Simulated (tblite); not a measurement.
**AlSiNH5F (SMILES [NH2][Al]([F])[SiH3]) at GFN2-xTB**

What is the energy difference between two shapes of AlSiNH5F at GFN2-xTB? 

The results are computed with tblite 0.8.0.

30 further runs of the same task are left out: 30 set aside as unsound or not needed.

## Step 1: Starting point

AlSiNH5F: 9 atoms, total charge 0, spin state singlet. As SMILES, `[NH2][Al]([F])[SiH3]`. The shape was relaxed beforehand at GFN2-xTB.

Bond lengths: N1–Al2 1.783 Å, Al2–F3 1.662 Å, Al2–Si4 2.404 Å, N1–H5 1.011 Å, N1–H6 1.014 Å, Si4–H7 1.477 Å, Si4–H8 1.478 Å, Si4–H9 1.477 Å. Some angles: N1–Al2–F3 113.0°, N1–Al2–Si4 126.8°, F3–Al2–Si4 120.2°, Al2–N1–H5 129.7°, Al2–N1–H6 122.4°, Al2–Si4–H7 113.7°, Al2–Si4–H8 114.6°, Al2–Si4–H9 113.0°, H5–N1–H6 107.9°, H7–Si4–H8 105.1°.

## Step 2: The harmonic vibrations at GFN2-xTB

File geom.xyz:

```xyz
9
start geometry
N      0.507885     1.758445    -0.947947
Al     0.790403     0.136768    -0.263820
F      2.364520    -0.372024    -0.427027
Si    -0.833042    -1.276791     0.805408
H     -0.341570     2.305304    -0.983614
H      1.243871     2.297572    -1.391612
H     -1.891672    -1.758432    -0.105221
H     -0.273530    -2.496679     1.423404
H     -1.566853    -0.594163     1.890439
```

File calc.py:

```python
# GFN2-xTB harmonic vibrations
import json
import numpy as np
from tblite.interface import Calculator
from tblite.interface import symbols_to_numbers
from ase.data import atomic_masses

symbols = list(map(str, np.loadtxt("geom.xyz", skiprows=2, usecols=0, dtype=str, ndmin=1)))
numbers = np.array(symbols_to_numbers(symbols))
positions = np.loadtxt("geom.xyz", skiprows=2, usecols=(1, 2, 3), ndmin=2) / 0.529177210903

tb = Calculator("GFN2-xTB", numbers, positions, charge=0, uhf=0)
tb.set("verbosity", 0)
tb.set("accuracy", 0.01)
wfn = tb.singlepoint()
h = 0.005  # bohr
n = positions.size
H, D = np.zeros((n, n)), np.zeros((n, 3))
for a in range(n):
    g, d = [], []
    for sign in (1, -1):
        x = positions.ravel().copy()
        x[a] += sign * h
        tb.update(x.reshape(-1, 3))
        y = tb.singlepoint()
        g.append(y.get('gradient').ravel())
        d.append(y.get('dipole'))
    H[a], D[a] = (g[0] - g[1]) / (2 * h), (d[0] - d[1]) / (2 * h)
mass = np.repeat(atomic_masses[numbers], 3)
H = (H + H.T) / 2 / np.sqrt(np.outer(mass, mass))
# project out translations and rotations
com = positions - atomic_masses[numbers] @ positions / atomic_masses[numbers].sum()
T = [np.tile(v, len(numbers)) for v in np.eye(3)] + [np.cross(com, v).ravel() for v in np.eye(3)]
U, sv, _ = np.linalg.svd((np.array(T) * np.sqrt(mass)).T)
Q = U[:, (sv > 1e-3 * sv.max()).sum():]
w, V = np.linalg.eigh(Q.T @ H @ Q)
freq = np.sign(w) * np.sqrt(np.abs(w)) * 5140.487
inten = (((Q @ V).T / np.sqrt(mass)) @ D) ** 2
inten = inten.sum(axis=1) * 974.88
print(f"E = {wfn.get('energy'):.8f} Eh, max gradient {np.abs(wfn.get('gradient')).max():.2e} Eh/bohr")
print("mode   frequency/cm^-1   IR/(km/mol)")
for i, (v, s) in enumerate(zip(freq, inten), 1):
    print(f"{i:4d} {v:14.2f} {s:14.3f}")
zpe = freq[freq > 0].sum() / 2 / 219474.63
print(f"imaginary modes: {(freq < -10).sum()}, zero-point energy {zpe:.6f} Eh = {zpe * 627.5095:.4f} kcal/mol")
out = {k: np.asarray(wfn.get(k)).tolist() for k in ("energy", "gradient", "charges", "dipole", "orbital-energies", "orbital-occupations")}
out.update(symbols=symbols, positions=(positions * 0.529177210903).tolist(), frequencies=freq.tolist(), intensities=inten.tolist(), zpe=zpe)
json.dump(out, open("results.json", "w"))
```

The run is started by

```bash
$ python calc.py
```

What it wrote:

```text
E = -13.10479907 Eh, max gradient 1.82e-05 Eh/bohr
mode   frequency/cm^-1   IR/(km/mol)
   1          30.31          0.089
   2          92.44          2.727
   3         149.98         15.985
   4         176.82          8.691
   5         248.57          9.521
   6         373.75         34.204
   7         392.54          4.894
   8         401.85          8.146
   9         450.74        170.300
  10         470.38         61.203
  11         737.79        331.833
  12         788.58        463.759
  13         810.90         34.148
  14         811.87        129.290
  15         826.08        231.738
  16        1483.82         34.171
  17        2136.09        348.969
  18        2137.90        398.906
  19        2142.86        194.568
  20        3386.84          0.805
  21        3438.67          1.137
imaginary modes: 0, zero-point energy 0.048955 Eh = 30.7197 kcal/mol
```

It took 0.99 s on 1 thread of Intel Xeon at 2.50GHz (Skylake/Cascade Lake), shared host.

## Step 3: The distorted shape: energy and forces at GFN2-xTB

File calc.py:

```python
import json
import numpy as np
from tblite.interface import Calculator

symbols = ["N", "Al", "F", "Si", "H", "H", "H", "H", "H"]
numbers = np.array([7, 13, 9, 14, 1, 1, 1, 1, 1])
positions = np.array([  # bohr
    [1.038760, 1.915132, -2.464192],
    [1.756705, -1.042724, -1.008365],
    [4.768474, -1.953062, -0.869187],
    [-1.450879, -3.768900, 0.720696],
    [0.792079, 4.986534, -0.925701],
    [0.764787, 2.218433, -4.335701],
    [-3.331648, -4.581501, -1.172847],
    [-0.499591, -6.134762, 1.854059],
    [-2.961564, -2.559891, 2.730968],
])

calc = Calculator("GFN2-xTB", numbers, positions, charge=0, uhf=0)
calc.set("accuracy", 0.1)
calc.add("spin-polarization", 1.0)
result = calc.singlepoint()

print(f"total energy: {result.get('energy'):.8f} Eh")
eps = np.atleast_2d(result.get("orbital-energies")) * 27.211386
occ = np.atleast_2d(result.get("orbital-occupations"))
filled = occ.sum(axis=0) if eps.shape[0] == 1 else occ[0]
homo = np.nonzero(filled > 0.5)[0].max()
print(f"HOMO {eps[0, homo]:.4f} eV")
if homo + 1 < eps.shape[1]:
    print(f"LUMO {eps[0, homo + 1]:.4f} eV, gap {eps[0, homo + 1] - eps[0, homo]:.4f} eV")
mu = result.get("dipole") * 2.541746
print(f"Dipole moment: {np.linalg.norm(mu):.4f} D, components " + " ".join(f"{c:.4f}" for c in mu))
q = result.get("charges")
g = result.get("gradient")
print("atom     charge      dE/dx        dE/dy        dE/dz   (Eh/bohr)")
for i, s in enumerate(symbols):
    print(f"{s:<2}{i + 1:<3} {q[i]:9.4f} {g[i, 0]:12.7f} {g[i, 1]:12.7f} {g[i, 2]:12.7f}")
print(f"gradient norm {np.linalg.norm(g):.6f} Eh/bohr")
out = {k: np.asarray(result.get(k)).tolist() for k in ("energy", "gradient", "charges", "dipole", "orbital-energies", "orbital-occupations")}
out.update(symbols=symbols, positions=(positions * 0.529177210903).tolist())
json.dump(out, open("results.json", "w"))
```

The run is started by

```bash
$ python calc.py
```

What it wrote:

```text
------------------------------------------------------------
  cycle        total energy    energy error   density error
------------------------------------------------------------
      1     -12.30991775721  -1.2387365E+01   3.4538201E-01
      2     -12.64542433774  -3.3550658E-01   4.4488278E-01
      3     -12.89426169139  -2.4883735E-01   3.5929130E-01
      4     -12.72010573721   1.7415595E-01   2.8784506E-01
      5     -12.95140346942  -2.3129773E-01   7.3573268E-02
      6     -12.98471198838  -3.3308519E-02   4.3566946E-02
      7     -12.98659900166  -1.8870133E-03   2.5739364E-02
      8     -12.98706007127  -4.6106962E-04   1.6372828E-02
      9     -12.98714676248  -8.6691209E-05   5.8508556E-03
     10     -12.98719614922  -4.9386737E-05   2.7639065E-03
     11     -12.98719733222  -1.1830043E-06   1.6127156E-03
     12     -12.98720044970  -3.1174755E-06   9.4927611E-04
     13     -12.98720130024  -8.5054563E-07   3.6820581E-04
     14     -12.98720153435  -2.3410476E-07   1.0352276E-04
     15     -12.98720157078  -3.6427311E-08   2.0858749E-05
     16     -12.98720157188  -1.1053256E-09   1.1005820E-05
     17     -12.98720157198  -9.5656816E-11   6.0519497E-06
     18     -12.98720157210  -1.2567725E-10   1.2513578E-06
------------------------------------------------------------

 total:                                   0.021 sec
total energy: -12.98720157 Eh
HOMO -10.0459 eV
LUMO -8.4783 eV, gap 1.5675 eV
Dipole moment: 2.0940 D, components -2.0659 0.2547 -0.2281
atom     charge      dE/dx        dE/dy        dE/dz   (Eh/bohr)
N 1     -0.3576    0.0036655   -0.0383936   -0.0297451
Al2      0.2913    0.0005765   -0.0149578    0.0016247
F 3     -0.2733    0.0000784    0.0022902   -0.0008523
Si4      0.4100    0.0013463    0.0020186   -0.0006284
H 5      0.0588   -0.0050798    0.0592289    0.0321036
H 6      0.1616    0.0009781   -0.0098794   -0.0031894
H 7     -0.1016   -0.0002405   -0.0002706    0.0005118
H 8     -0.0869   -0.0003154    0.0005889   -0.0003564
H 9     -0.1024   -0.0010090   -0.0006250    0.0005316
gradient norm 0.085365 Eh/bohr
```

It took 0.37 s on 1 thread of Intel Xeon at 2.50GHz (Skylake/Cascade Lake), shared host.

## Step 4: Outcome

At GFN2-xTB:

| quantity | value |
| --- | --- |
| first shape: total energy | -13.10480 Eh |
| first shape: dipole moment | 2.24 D |
| first shape: HOMO energy | -10.09 eV |
| first shape: LUMO energy | -6.02 eV |
| first shape: HOMO–LUMO gap | 4.06 eV |
| first shape: largest force on an atom | 0.001 eV/Å |
| first shape: lowest harmonic wavenumber | 30 cm⁻¹ |
| first shape: highest harmonic wavenumber | 3439 cm⁻¹ |
| first shape: zero-point energy | 128.5 kJ/mol |
| distorted shape: total energy | -12.98720 Eh |
| distorted shape: dipole moment | 2.09 D |
| distorted shape: HOMO energy | -10.05 eV |
| distorted shape: LUMO energy | -8.48 eV |
| distorted shape: HOMO–LUMO gap | 1.57 eV |
| distorted shape: largest force on an atom | 3.474 eV/Å |
| energy change with the atoms displaced | 3.200 eV |

In words: With the atoms displaced the energy rises by 3.20 eV (309 kJ/mol). All 21 modes (first shape) are real, so the shape is a minimum at this level.
